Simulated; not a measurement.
# LuAl2: the cost of one run

Method: reference: DFT PBEsol, plane waves, PAW, scalar-relativistic, no spin polarisation.

## (1) The structure to begin with

Symmetry: P6/mmm, No. 191, hexagonal system. The conventional cell has a = 4.176 Å, b = 4.176 Å, c = 3.961 Å, α = 90.00°, β = 90.00°, γ = 120.00°. Around Al (site symmetry -6m2) lie 3 Al at 2.41 Å. Lu (site symmetry 6/mmm) is surrounded by 12 Al at 3.12 Å.

As a file:

```xyz
3
Lattice="4.1756 0.0000 0.0000 -2.0878 3.6162 0.0000 0.0000 0.0000 3.9606" Properties=species:S:1:pos:R:3 pbc="T T T"
Al   -0.0002    2.4109    1.9803
Al    2.0876    1.2053    1.9803
Lu    0.0000    0.0000    0.0000
```

## (2) The reference run

input.yaml reads:

```yaml
crystal:
  lattice:
    - [4.175611, 0.0, 0.0]
    - [-2.087806, 3.616186, 0.0]
    - [0.0, 0.0, 3.96055]
  atoms:
    - { symbol: Al, position: [0.3333, 0.6667, 0.5] }
    - { symbol: Al, position: [0.6666, 0.3333, 0.5] }
    - { symbol: Lu, position: [0.0, 0.0, 0.0] }
  symmetry: { tolerance: 0.0003 }
kpoints:
  mp_grid: { grid: [5, 5, 5], shift: [0, 0, 0] }
magnetization:
  spin_polarized: false
scf:
  occupations: { method: fermi_dirac }
hamiltonian:
  pseudopotentials: { kind: paw }
  xc: pbesol
basis:
  ecutwfc: 420
output:
  forces: true
  stress: true
  eigenvalues: true
relax:
  max_steps: 40
  cell: {}
```

The run is started by

```bash
$ dft run input.yaml --threads 1 --pin off --max-ram 2560MiB --backend cpu --events-out ev --progress --plain --runs-dir out
```

**Question.** How long does this run take on 1 thread of Intel Xeon 6975P-C (Granite Rapids), shared host, and how much memory does it need?

About 8.8 s, with a peak of 0.38 GiB.
